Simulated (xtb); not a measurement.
**C2H8BNS (SMILES CCSBN) at GFN0-xTB**

What is the energy change on altering one bond length of C2H8BNS at GFN0-xTB? 

The calculation is run with xtb 6.7.1.

17 further runs of the same task are left out: 17 set aside as unsound or not needed.

## 1. The molecule

C2H8BNS has 13 atoms, charge 0, and is taken as a singlet. SMILES: `CCSBN`. The coordinates come from a GFN2-xTB relaxation. This is one conformer, not always the lowest.

Bond lengths: C1–C2 1.517 Å, C2–S3 1.836 Å, S3–B4 1.801 Å, B4–N5 1.385 Å, C1–H6 1.089 Å, C1–H7 1.089 Å, C1–H8 1.088 Å, C2–H9 1.089 Å, C2–H10 1.089 Å, B4–H11 1.170 Å, N5–H12 1.006 Å, N5–H13 1.005 Å. Some angles: C1–C2–S3 111.8°, C2–S3–B4 101.8°, S3–B4–N5 119.3°, C1–C2–H9 110.9°, C1–C2–H10 111.5°, S3–C2–H9 105.3°, S3–C2–H10 107.8°, C2–C1–H6 110.1°, C2–C1–H7 110.5°, C2–C1–H8 110.2°.

## 2. Energy and gradient at GFN0-xTB

The input, start.xyz:

```xyz
13
start
C     -1.71912     0.17231     0.95657
C     -0.32677     0.67885     1.28097
S      0.97287    -0.49113     0.72256
B      1.01320    -0.17768    -1.05029
N      1.85358    -0.93061    -1.85280
H     -2.46683     0.87271     1.32615
H     -1.84435     0.06283    -0.11925
H     -1.88495    -0.79641     1.42361
H     -0.18785     0.77157     2.35730
H     -0.13230     1.64147     0.80935
H      0.34341     0.66406    -1.51066
H      2.44371    -1.66394    -1.49724
H      1.93539    -0.80406    -2.84625
```

Launch:

```console
$ xtb start.xyz --grad --gfn 0 > out.txt 2> xtb.err
```

The program printed:

```text
* xtb version 6.7.1
[...]
          :  # basis functions                  42          :
[...]
          :  # electrons                        30          :
[...]
 Zeroth order Hamiltonian       ...        0 min,  0.001 sec ( 14.776%)
[...]
         ::                     SUMMARY                     ::
         :::::::::::::::::::::::::::::::::::::::::::::::::::::
         :: total energy             -16.243444785545 Eh    ::
         :: gradient norm              0.024105264879 Eh/a0 ::
         :: HOMO-LUMO gap              5.164229983056 eV    ::
         ::.................................................::
         :: H0 energy                -16.370977268644 Eh    ::
         :: repulsion energy           0.211851010900 Eh    ::
         :: electrostat energy        -0.073082886240 Eh    ::
         :: -> Gsolv                   0.000000000000 Eh    ::
         ::    -> Gsasa                0.000000000000 Eh    ::
         ::    -> Gshift               0.000000000000 Eh    ::
         :: dispersion energy         -0.003287293991 Eh    ::
         :: short-range corr.         -0.007948347570 Eh    ::
         :: add. restraining           0.000000000000 Eh    ::
         :: total charge               0.000000000000 e     ::
         :::::::::::::::::::::::::::::::::::::::::::::::::::::
[...]
        15        2.0000           -0.4070783             -11.0772 (HOMO)
        16                         -0.2172963              -5.9129 (LUMO)
[...]
     #   Z          covCN         q      C6AA      α(0)
     1   6          3.778    -0.356    31.414     8.082
     2   6          3.792    -0.146    26.095     7.363
     3  16          1.913     0.032   137.239    19.752
     4   5          2.679     0.105    33.887     9.526
     5   7          2.579    -1.082    55.062    11.108
     6   1          0.925     0.121     1.609     1.983
     7   1          0.925     0.131     1.528     1.933
     8   1          0.925     0.132     1.521     1.929
     9   1          0.925     0.091     1.867     2.137
    10   1          0.925     0.089     1.891     2.151
    11   1          0.939     0.095     1.825     2.112
    12   1          0.860     0.397     0.484     1.090
    13   1          0.860     0.391     0.496     1.103
[...]
     #   Z sym  total        # sym  WBO       # sym  WBO       # sym  WBO
 ---------------------------------------------------------------------------
     1   6      3.980 --     2      1.024     8      0.981     7      0.980
                             6      0.980
     2   6      3.972 --     1      1.024     3      0.988    10      0.974
                             9      0.973
     3  16      2.074 --     4      1.007     2      0.988
     4   5      3.105 --     5      1.171     3      1.007    11      0.896
     5   7      3.126 --     4      1.171    13      0.963    12      0.962
     6   1      0.983 --     1      0.980
     7   1      0.983 --     1      0.980
     8   1      0.985 --     1      0.981
     9   1      0.985 --     2      0.973
    10   1      0.982 --     2      0.974
    11   1      0.903 --     4      0.896
[...]
          | TOTAL ENERGY              -16.243444785545 Eh   |
          | GRADIENT NORM               0.024105264879 Eh/α |
          | HOMO-LUMO GAP               5.164229983056 eV   |
           -------------------------------------------------
[...]
```

Standard error:

```text
normal termination of xtb
```

It took 0.035 s on 1 thread of Arm Neoverse N1, shared host.

## 3. The distorted shape at the same level

The input, input.xyz:

```xyz
13

C     -1.34526900    -0.17788600     0.77178200
C      0.04708100     0.32865400     1.09618200
S      1.34672100    -0.84132600     0.53777200
B      1.38705100    -0.52787600    -1.23507800
N      2.22743100    -1.28080600    -2.03758800
H     -2.46683000     0.87271000     1.32615000
H     -1.47049900    -0.28736600    -0.30403800
H     -1.51109900    -1.14660600     1.23882200
H      0.18600100     0.42137400     2.17251200
H      0.24155100     1.29127400     0.62456200
H      0.71726100     0.31386400    -1.69544800
H      2.81756100    -2.01413600    -1.68202800
H      2.30924100    -1.15425600    -3.03103800
```

Launch:

```console
$ xtb input.xyz --gfn 0 --json --grad | tee input.out
```

The program printed:

```text
* xtb version 6.7.1
[...]
          :  # basis functions                  42          :
[...]
          :  # electrons                        30          :
[...]
 Zeroth order Hamiltonian       ...        0 min,  0.001 sec ( 14.284%)
[...]
         ::                     SUMMARY                     ::
         :::::::::::::::::::::::::::::::::::::::::::::::::::::
         :: total energy             -16.179985654534 Eh    ::
         :: gradient norm              0.088870451862 Eh/a0 ::
         :: HOMO-LUMO gap              3.681528661824 eV    ::
         ::.................................................::
         :: H0 energy                -16.286015461118 Eh    ::
         :: repulsion energy           0.192962230822 Eh    ::
         :: electrostat energy        -0.075471885870 Eh    ::
         :: -> Gsolv                   0.000000000000 Eh    ::
         ::    -> Gsasa                0.000000000000 Eh    ::
         ::    -> Gshift               0.000000000000 Eh    ::
         :: dispersion energy         -0.003512190798 Eh    ::
         :: short-range corr.         -0.007948347570 Eh    ::
         :: add. restraining           0.000000000000 Eh    ::
         :: total charge               0.000000000000 e     ::
         :::::::::::::::::::::::::::::::::::::::::::::::::::::
[...]
        15        2.0000           -0.4077641             -11.0958 (HOMO)
        16                         -0.2724704              -7.4143 (LUMO)
[...]
     #   Z          covCN         q      C6AA      α(0)
     1   6          2.911    -0.393    41.630    10.547
     2   6          3.792    -0.103    25.160     7.230
     3  16          1.913     0.027   137.435    19.766
     4   5          2.679     0.105    33.890     9.526
     5   7          2.579    -1.079    54.915    11.093
     6   1          0.058     0.058     5.527     4.298
     7   1          0.925     0.160     1.325     1.800
     8   1          0.925     0.161     1.317     1.795
     9   1          0.925     0.090     1.883     2.146
    10   1          0.925     0.086     1.913     2.163
    11   1          0.939     0.097     1.811     2.104
    12   1          0.860     0.399     0.482     1.087
    13   1          0.860     0.392     0.493     1.100
[...]
     #   Z sym  total        # sym  WBO       # sym  WBO       # sym  WBO
 ---------------------------------------------------------------------------
     1   6      3.936 --     2      1.036     8      0.990     7      0.989
                             6      0.890
     2   6      3.973 --     1      1.036     3      0.974    10      0.973
                             9      0.972
     3  16      2.094 --     4      1.003     2      0.974
     4   5      3.104 --     5      1.172     3      1.003    11      0.896
     5   7      3.127 --     4      1.172    13      0.963    12      0.962
     6   1      0.932 --     1      0.890
     7   1      0.992 --     1      0.989
     8   1      0.995 --     1      0.990
     9   1      0.987 --     2      0.972
    10   1      0.985 --     2      0.973
    11   1      0.903 --     4      0.896
[...]
          | TOTAL ENERGY              -16.179985654534 Eh   |
          | GRADIENT NORM               0.088870451862 Eh/α |
          | HOMO-LUMO GAP               3.681528661824 eV   |
           -------------------------------------------------
[...]
```

Standard error:

```text
normal termination of xtb
```

Run time: 0.034 s. Hardware: 1 thread of Arm Neoverse N1, shared host.

## 4. Results

Level: GFN0-xTB.

| quantity | value |
| --- | --- |
| first shape: total energy | -16.24344 Eh |
| first shape: dipole moment | 1.92 D |
| first shape: HOMO energy | -11.08 eV |
| first shape: LUMO energy | -5.91 eV |
| first shape: HOMO–LUMO gap | 5.16 eV |
| first shape: dispersion energy | -8.63 kJ/mol |
| first shape: largest force on an atom | 0.784 eV/Å |
| first shape: mean polarisability (D4 model) | 70.3 bohr³ |
| distorted shape: total energy | -16.17999 Eh |
| distorted shape: dipole moment | 2.94 D |
| distorted shape: HOMO energy | -11.10 eV |
| distorted shape: LUMO energy | -7.41 eV |
| distorted shape: HOMO–LUMO gap | 3.68 eV |
| distorted shape: dispersion energy | -9.22 kJ/mol |
| distorted shape: largest force on an atom | 3.762 eV/Å |
| distorted shape: mean polarisability (D4 model) | 74.7 bohr³ |
| energy change with the C1–H6 bond stretched from 1.089 to 1.634 Å | 1.727 eV |

**Reading.** With the C1–H6 bond stretched from 1.089 to 1.634 Å the energy rises by 1.73 eV (167 kJ/mol). The first shape isn't relaxed at this level, so the change isn't measured from a minimum. The largest force (first shape) is 0.78 eV/Å: the shape isn't a stationary point for this species at this level.
